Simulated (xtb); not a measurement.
# VNH2Cl3 (SMILES [NH2][V]([Cl])([Cl])[Cl]) at 3 levels

Aim: a comparison of 3 runs (GFN-FF, GFN2-xTB, GFN1-xTB) of VNH2Cl3. 

Program for the calculation: xtb 6.7.1.

1 further run of the same task is left out (set aside as unsound or not needed).

### Step 1. The molecule

The species is VNH2Cl3 (7 atoms), meant as a doublet with charge 0. As SMILES, `[NH2][V]([Cl])([Cl])[Cl]`. Geometry: a GFN2-xTB relaxation, a rough one for these elements and not checked as a minimum.

Bond lengths: V1–N2 1.766 Å, V1–Cl5 2.072 Å, V1–Cl6 2.023 Å, V1–Cl7 2.025 Å, N2–H3 1.019 Å, N2–H4 1.022 Å. Angles: N2–V1–Cl5 103.6°, N2–V1–Cl6 108.4°, N2–V1–Cl7 108.2°, Cl5–V1–Cl6 107.6°, Cl5–V1–Cl7 107.7°, Cl6–V1–Cl7 120.1°, V1–N2–H3 126.2°, V1–N2–H4 123.9°, H3–N2–H4 109.8°.

### Step 2. Energy and forces at GFN-FF (run 1)

The input, mol.coord:

```
$coord
     -0.170585577270      0.002777897403     -1.265436202094  v
     -0.018727185895     -0.002947972754      2.068248551619  n
      1.585083376075     -0.032900131830      3.135282407889  h
     -1.569927772555      0.031369453669      3.217768953229  h
      3.590120588825     -0.028686042572     -2.357319956903  cl
     -1.677472086308      3.328658082222     -2.399763205662  cl
     -1.738491342872     -3.298271286138     -2.398761650816  cl
$end
```

Started as:

```sh
xtb mol.coord --gff -u 1 --grad > xtb.out
```

Standard output:

```text
* xtb version 6.7.1
[...]
         ::                     SUMMARY                     ::
         :::::::::::::::::::::::::::::::::::::::::::::::::::::
         :: total energy              -0.819207884009 Eh    ::
         :: gradient norm              0.071932127159 Eh/a0 ::
         ::.................................................::
         :: bond energy               -0.764999000670 Eh    ::
         :: angle energy               0.004601868404 Eh    ::
         :: torsion energy             0.002197753644 Eh    ::
         :: repulsion energy           0.021045245023 Eh    ::
         :: electrostat energy        -0.077108631157 Eh    ::
         :: dispersion energy         -0.004920951995 Eh    ::
         :: HB energy                 -0.000000034054 Eh    ::
         :: XB energy                  0.000000000000 Eh    ::
         :: bonded atm energy         -0.000024133203 Eh    ::
         :: external energy            0.000000000000 Eh    ::
         :: add. restraining           0.000000000000 Eh    ::
         :: total charge               0.000000000000 e     ::
[...]
molecular dipole:
                 x           y           z       tot (Debye)
 q only:       -0.047       0.000       0.833       2.120
           -------------------------------------------------
          | TOTAL ENERGY               -0.819207884009 Eh   |
          | GRADIENT NORM               0.071932127159 Eh/α |
           -------------------------------------------------
########################################################################
[WARNING] Runtime exception occurred
-1- gfnff_setup: Could not read topology file.
########################################################################
[...]
```

Standard error:

```text
normal termination of xtb
```

Run time: 0.027 s. Hardware: 1 thread of Intel Xeon 6975P-C (Granite Rapids), shared host.

### Step 3. Energy and gradient at GFN2-xTB (run 2)

The input, .CHRG:

```
0
```

The input, .UHF:

```
1
```

The input, mol.xyz:

```xyz
7

V     -0.090270     0.001470    -0.669640
N     -0.009910    -0.001560     1.094470
H      0.838790    -0.017410     1.659120
H     -0.830770     0.016600     1.702770
Cl     1.899810    -0.015180    -1.247440
Cl    -0.887680     1.761450    -1.269900
Cl    -0.919970    -1.745370    -1.269370
```

Started as:

```sh
xtb --json --gfn 2 --grad -- mol.xyz | tee run.log
```

Standard output:

```text
* xtb version 6.7.1
[...]
          :  # basis functions                  46          :
[...]
          :  # electrons                        33          :
[...]
          :  Hamiltonian                  GFN2-xTB          :
[...]
          :  net charge                          0          :
          :  unpaired electrons                  1          :
[...]
   *** convergence criteria satisfied after 24 iterations ***
[...]
         ::                     SUMMARY                     ::
         :::::::::::::::::::::::::::::::::::::::::::::::::::::
         :: total energy             -19.672548005548 Eh    ::
         :: gradient norm              0.000998533132 Eh/a0 ::
         :: HOMO-LUMO gap              0.557280644205 eV    ::
         ::.................................................::
         :: SCC energy               -19.741687168225 Eh    ::
         :: -> isotropic ES            0.023045580140 Eh    ::
         :: -> anisotropic ES         -0.000117031200 Eh    ::
         :: -> anisotropic XC          0.000506573870 Eh    ::
         :: -> dispersion             -0.006445139524 Eh    ::
         :: repulsion energy           0.069139162677 Eh    ::
         :: add. restraining           0.000000000000 Eh    ::
         :: total charge               0.000000000000 e     ::
         :::::::::::::::::::::::::::::::::::::::::::::::::::::
[...]
        17        1.0000           -0.3536190              -9.6225 (HOMO)
        18        0.0000           -0.3331394              -9.0652 (LUMO)
[...]
          | TOTAL ENERGY              -19.672548005548 Eh   |
          | GRADIENT NORM               0.000998533132 Eh/α |
          | HOMO-LUMO GAP               0.557280644205 eV   |
           -------------------------------------------------
[...]
```

Standard error:

```text
normal termination of xtb
```

Run time: 0.059 s. Hardware: 1 thread of Intel Xeon 6975P-C (Granite Rapids), shared host.

### Step 4. Energy and forces at GFN1-xTB (run 3)

The input, mol.xyz:

```xyz
7
Cl3H2NV
V     -0.09027     0.00147    -0.66964
N     -0.00991    -0.00156     1.09447
H      0.83879    -0.01741     1.65912
H     -0.83077     0.01660     1.70277
Cl     1.89981    -0.01518    -1.24744
Cl    -0.88768     1.76145    -1.26990
Cl    -0.91997    -1.74537    -1.26937
```

Started as:

```sh
xtb mol.xyz --json -c 0 --uhf 1 --grad --gfn 1 > mol.out 2> xtb.err
```

Standard output:

```text
* xtb version 6.7.1
[...]
          :  # basis functions                  48          :
[...]
          :  # electrons                        33          :
[...]
          :  Hamiltonian                  GFN1-xTB          :
[...]
          :  net charge                          0          :
          :  unpaired electrons                  1          :
[...]
   *** convergence criteria satisfied after 22 iterations ***
[...]
         ::                     SUMMARY                     ::
         :::::::::::::::::::::::::::::::::::::::::::::::::::::
         :: total energy             -18.475919344377 Eh    ::
         :: gradient norm              0.052201649929 Eh/a0 ::
         :: HOMO-LUMO gap              0.414563158723 eV    ::
         ::.................................................::
         :: SCC energy               -18.544706736065 Eh    ::
         :: -> electrostatic           0.076218572806 Eh    ::
         :: repulsion energy           0.072515631850 Eh    ::
         :: dispersion energy         -0.003728240162 Eh    ::
         :: halogen bond corr.         0.000000000000 Eh    ::
         :: add. restraining           0.000000000000 Eh    ::
         :: total charge              -0.000000000000 e     ::
         :::::::::::::::::::::::::::::::::::::::::::::::::::::
[...]
        17        0.9997           -0.3939330             -10.7195 (HOMO)
        18        0.0003           -0.3786981             -10.3049 (LUMO)
[...]
          | TOTAL ENERGY              -18.475919344377 Eh   |
          | GRADIENT NORM               0.052201649929 Eh/α |
          | HOMO-LUMO GAP               0.414563158723 eV   |
           -------------------------------------------------
[...]
```

Standard error:

```text
normal termination of xtb
```

Run time: 0.051 s. Hardware: 1 thread of Intel Xeon 6975P-C (Granite Rapids), shared host.

### Step 5. The series

```csv
run,level,energy (Eh),dipole moment (D),dispersion energy (kJ/mol),largest force (eV/Å),wall time
1,GFN-FF,-0.819208,2.12,-12.92,3.070,0.027 s
2,GFN2-xTB,-19.672548,2.21,-16.92,0.033,0.059 s
3,GFN1-xTB,-18.475919,3.51,-9.79,1.361,0.051 s
```

### Step 6. Results

| quantity | value |
| --- | --- |
| run 3: total energy | -18.47592 Eh |
| run 3: dipole moment | 3.51 D |
| run 3: HOMO energy (partly filled) | -10.72 eV |
| run 3: LUMO energy | -10.30 eV |
| run 3: dispersion energy | -9.79 kJ/mol |
| run 3: largest force on an atom | 1.361 eV/Å |

The dipole moment (its size) runs from 2.12 D (GFN-FF) to 3.51 D (GFN1-xTB). Force-field and semi-empirical energies have zeros of their own, so their totals don't compare. All runs together took 0.14 s, the longest 0.059 s.
